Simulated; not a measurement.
# Sr3Ru2O7 (I4/mmm): magnetic orders compared

Aim: at the geometry relaxed with parallel moments, start Sr3Ru2O7 (I4/mmm) in several magnetic orders and compare their energies.

Method: DFT PBE, scalar-relativistic, plane waves, PAW.

**1. Starting point**

Symmetry: I4/mmm, No. 139, tetragonal system. Conventional cell: a = 3.896 Å, b = 3.896 Å, c = 20.961 Å, α = 90.00°, β = 90.00°, γ = 90.00°. Sr (site symmetry 4/mmm) is surrounded by 12 O at 2.76 to 2.83 Å. Around Sr (site symmetry 4mm) lie 9 O at 2.45 to 2.76 Å. Ru (site symmetry 4mm) has 6 O at 1.95 to 2.07 Å as nearest neighbours. O (site symmetry 4/mmm) has 2 Ru at 2.07 Å and 4 Sr at 2.76 Å as nearest neighbours. Around O (site symmetry 4mm) lie 1 Ru at 2.05 Å and 5 Sr at 2.45 to 2.76 Å. Around O (site symmetry 2mm) lie 2 Ru at 1.95 Å and 2 Sr at 2.69 Å.

As a file:

```
Sr Ru O
1.0
    -1.94812    1.94812   10.48027
     1.94812   -1.94812   10.48027
     1.94812    1.94812  -10.48027
Sr Ru O
3 2 7
Cartesian
  0.0000 0.0000 10.4803
  0.0000 0.0000 6.5755
  0.0000 0.0000 14.3850
  0.0000 0.0000 2.0725
  0.0000 0.0000 18.8881
  0.0000 0.0000 0.0000
  0.0000 0.0000 4.1240
  0.0000 0.0000 16.8365
  0.0000 1.9481 2.0546
  1.9481 0.0000 2.0546
  1.9481 0.0000 8.4256
  0.0000 1.9481 8.4256
```

This cell comes from an earlier session at PBE: 13.258 Å³/atom at 0.00 GPa, on a 10×10×10 mesh.

**2. Antiferromagnetic, in the cell as typed**

Contents of input.yaml:

```yaml
crystal:
  lattice:
    - [-1.9481163622, 1.9481163622, 10.4802734918]
    - [1.9481163622, -1.9481163622, 10.4802734918]
    - [1.9481163622, 1.9481163622, -10.4802734918]
  atoms:
    - { symbol: Sr, position: [0.5, 0.5, 0.0] }
    - { symbol: Sr, position: [0.3137094819, 0.3137094819, 0.0] }
    - { symbol: Sr, position: [0.6862905181, 0.6862905181, 0.0] }
    - { symbol: Ru, position: [0.0988759931, 0.0988759931, 0.0], spin: 2.0 }
    - { symbol: Ru, position: [0.9011240069, 0.9011240069, 0.0], spin: -2.0 }
    - { symbol: O, position: [0.0, 0.0, 0.0] }
    - { symbol: O, position: [0.1967510225, 0.1967510225, 0.0] }
    - { symbol: O, position: [0.8032489775, 0.8032489775, 0.0] }
    - { symbol: O, position: [0.5980234381, 0.0980234381, 0.5] }
    - { symbol: O, position: [0.0980234381, 0.5980234381, 0.5] }
    - { symbol: O, position: [0.4019765619, 0.9019765619, 0.5] }
    - { symbol: O, position: [0.9019765619, 0.4019765619, 0.5] }
basis:
  ecutwfc: 420
  ecutrho_ratio: 4
kpoints:
  mp_grid: { grid: [10, 10, 10] }
hamiltonian:
  xc: pbe
scf:
  occupations: { method: gaussian, width: 0.05 }
  lower_state_search: "off"
output:
  forces: true
  stress: true
  eigenvalues: true
  populations: true
magnetization:
  spin_polarized: true
```

Run with:

```sh
$ dft run input.yaml --threads 4 --pin off --max-ram 10240MiB --backend cpu --events-out ev --progress --plain --runs-dir out
```

Output, shortened:

```text
Warning: RAYON_NUM_THREADS=4 ignored (pool sized by the plan → 4); use --threads N
[...]
Pseudopotentials: kind: paw
Pseudopotential: Sr, paw, valence charge 10, recommended cutoff 420 eV (normal), Sr.paw
Pseudopotential: Ru, paw, valence charge 16, recommended cutoff 420 eV (normal), Ru.paw
Pseudopotential: O, paw, valence charge 6, recommended cutoff 420 eV (normal), O.paw
Functional definition: PBE
[...]
Crystal: 12 atoms, lattice volume = 159.097 Å³
Basis set: ecut = 420 eV, 3127 PW (Γ), FFT grids on a1+a3, a2+a3, a3, exchange–correlation on 54×54×150 points (8 copies of the dense FFT grid, shifted against one another)
Bands: 66, of which v1, the nominal top of the filled ones, is band 52 counted from 1 (51 counted from 0)
Symmetry: 8 space group operations
Space group: I4mm (ITA 107), of the structure as read, at distance tolerance 5.4e-5 Å
Magnetic group: BNS 139.533 (UNI 1193), of the structure as read, at distance tolerance 5.4e-5 Å
k-points: 102 of 1000 (time reversal used)
[...]
Starting moments: Σ|m| = 4 μB on 2 of 12 sites
Starting magnetic order: antiferromagnet; an inversion exchanges its spin sublattices: spin-degenerate at every k-point
[...]
SCF iter   1: F=—  HF=-26381.465903 eV  |F-HF|=—  |Δ(HF+E_count)|=         —  Δρ=8.92e-2 (↑8.92e-2 ↓8.92e-2)  dr2=1.90e2  dr2_m=1.78e0  M=0.000 μB ∫|m|=2.070 μB  β_m=0.30  ethr=3.10e-3  ⟨swp⟩=10.5  Hψ=70281  notcnv=0  defer=44
[...]
Magnetization: 0.0001 μB (52.0000 up, 52.0000 down)
Absolute magnetization: 1.1404 μB (∫|ρ↑−ρ↓|, with the PAW one-centre terms)
Spin contamination: 0.4365 ħ² per cell (⟨S²⟩ above its minimum at these occupations)
[...]
Free energy (F): -26368.176427 eV
[...]
E sigma→0 (E₀):  -26368.170919 eV
Entropy (-TS):   -0.011016 eV (-0.918 meV/atom)
Fermi energy:    11.760573 eV
[...]
--- Forces (eV/Å), atoms counted from 1 ---
  atom   1  Sr    -0.00000000     0.00000000     0.00002098
  atom   2  Sr    -0.00000000    -0.00000000     0.00269316
  atom   3  Sr     0.00000000     0.00000000    -0.00272859
  atom   4  Ru     0.00000000     0.00000000     0.06329386
  atom   5  Ru    -0.00000000     0.00000000    -0.06327028
  atom   6  O     -0.00000000     0.00000000    -0.00002514
  atom   7  O     -0.00000000    -0.00000000    -0.01030361
  atom   8  O      0.00000000    -0.00000000     0.01032633
[...]
--- Stress (GPa, compression-positive) ---
       -0.106313      -0.000000      -0.000000
       -0.000000      -0.106313       0.000000
       -0.000000      -0.000000       0.114665
  P = ⅓ Tr σ = -0.0327 GPa (-0.327 kbar)
--- Band table (eV; the first three rows and the last of 204) ---
[...]
--- Löwdin populations: 12 sites ---
  site symbol       q [e]    m [muB]
     0     Sr      8.2788     0.0000
     1     Sr      8.2970    -0.0030
     2     Sr      8.2970     0.0030
     3     Ru     14.8545     0.3603
     4     Ru     14.8545    -0.3602
     5      O      6.9748     0.0000
     6      O      7.0880     0.0022
     7      O      7.0880    -0.0022
     8      O      6.8127     0.0892
     9      O      6.8127     0.0892
    10      O      6.8127    -0.0892
    11      O      6.8127    -0.0892
  spilling = 0.009776 (of n_electrons = 104.000000)
```

Wall time 3.5 min (4 threads of Intel Xeon at 2.70GHz, shared host); peak memory 1.6 GiB.

Result: volume 13.258 Å³/atom, pressure -0.03 GPa, no gap, moments in the atoms' spheres Ru 0.29, -0.29; O 0.07, -0.07 μB.

In this order, neighbours among magnetic atoms: 4 of 5 parallel, 4 of 8 parallel (shell by shell, nearest first).

**3. No spin polarisation**

input.yaml: that of step 2 with these lines changed.

```diff
@@ -9,4 +9,4 @@
     - { symbol: Sr, position: [0.6862905181, 0.6862905181, 0.0] }
-    - { symbol: Ru, position: [0.0988759931, 0.0988759931, 0.0], spin: 2.0 }
-    - { symbol: Ru, position: [0.9011240069, 0.9011240069, 0.0], spin: -2.0 }
+    - { symbol: Ru, position: [0.0988759931, 0.0988759931, 0.0] }
+    - { symbol: Ru, position: [0.9011240069, 0.9011240069, 0.0] }
     - { symbol: O, position: [0.0, 0.0, 0.0] }
@@ -27,3 +27,2 @@
   occupations: { method: gaussian, width: 0.05 }
-  lower_state_search: "off"
 output:
@@ -32,4 +31 @@
   eigenvalues: true
-  populations: true
-magnetization:
-  spin_polarized: true
```

Run with:

```sh
$ dft run input.yaml --threads 4 --pin off --max-ram 10240MiB --backend cpu --events-out ev --progress --plain --runs-dir out
```

Output, shortened:

```text
Warning: RAYON_NUM_THREADS=4 ignored (pool sized by the plan → 4); use --threads N
[...]
[... 5 set-up lines as earlier in the session ...]
[...]
Crystal: 12 atoms, lattice volume = 159.097 Å³
Basis set: ecut = 420 eV, 3127 PW (Γ), FFT grids on a1+a3, a2+a3, a3, exchange–correlation on 54×54×150 points (8 copies of the dense FFT grid, shifted against one another)
Bands: 64, of which v1, the nominal top of the filled ones, is band 52 counted from 1 (51 counted from 0)
Symmetry: 16 space group operations
Space group: I4/mmm (ITA 139), of the structure as read, at distance tolerance 5.4e-5 Å
k-points: 102 of 1000
[...]
SCF converged after 9 iterations
Free energy (F): -26368.166884 eV
[...]
E sigma→0 (E₀):  -26368.161340 eV
Entropy (-TS):   -0.011089 eV (-0.924 meV/atom)
Fermi energy:    11.783044 eV
[...]
--- Forces (eV/Å), atoms counted from 1 ---
  atom   1  Sr    -0.00000000     0.00000000     0.00000000
  atom   2  Sr     0.00000000    -0.00000000     0.00763566
  atom   3  Sr     0.00000000    -0.00000000    -0.00763566
  atom   4  Ru    -0.00000000     0.00000000     0.08384874
  atom   5  Ru    -0.00000000     0.00000000    -0.08384874
  atom   6  O      0.00000000     0.00000000     0.00000000
  atom   7  O      0.00000000    -0.00000000     0.00607808
  atom   8  O      0.00000000     0.00000000    -0.00607808
[...]
--- Stress (GPa, compression-positive) ---
       -0.379753      -0.000000      -0.000000
       -0.000000      -0.379753       0.000000
        0.000000       0.000000       0.231302
  P = ⅓ Tr σ = -0.1761 GPa (-1.761 kbar)
--- Band table (eV; the first three rows and the last of 102) ---
[...]
```

Run time: 25 s. Hardware: 4 threads of Intel Xeon at 2.70GHz, shared host; peak memory 1 GiB.

This gives: volume 13.258 Å³/atom, pressure -0.18 GPa, a metal on this mesh.

**4. The orders side by side**

```
                                  order  above the lowest (meV/atom)  largest moment (μB)  pressure (GPa)  gap on the mesh (eV)  order kept
                          ferromagnetic                          0.0                 0.33             0.0                  0.00         yes
antiferromagnetic, in the cell as typed                          0.8                 0.29             0.0                  0.00         yes
                   no spin polarisation                          1.6                 0.00            -0.2                  0.00         yes
```

The first row is the run of the earlier session that started with parallel moments (-2197.3484 eV/atom).

**5. Results**

| quantity | value |
| --- | --- |
| orders tried | 3 |
| lowest | ferromagnetic |
| largest moment there | 0.33 μB |
| next above it | antiferromagnetic, in the cell as typed, 0.8 meV/atom |

In words: Of the orders that kept their pattern, the lowest is: ferromagnetic. The next lies 0.8 meV/atom higher, too close to settle here. Only these orders were tried, at zero temperature; the one found in experiment may not be among them.
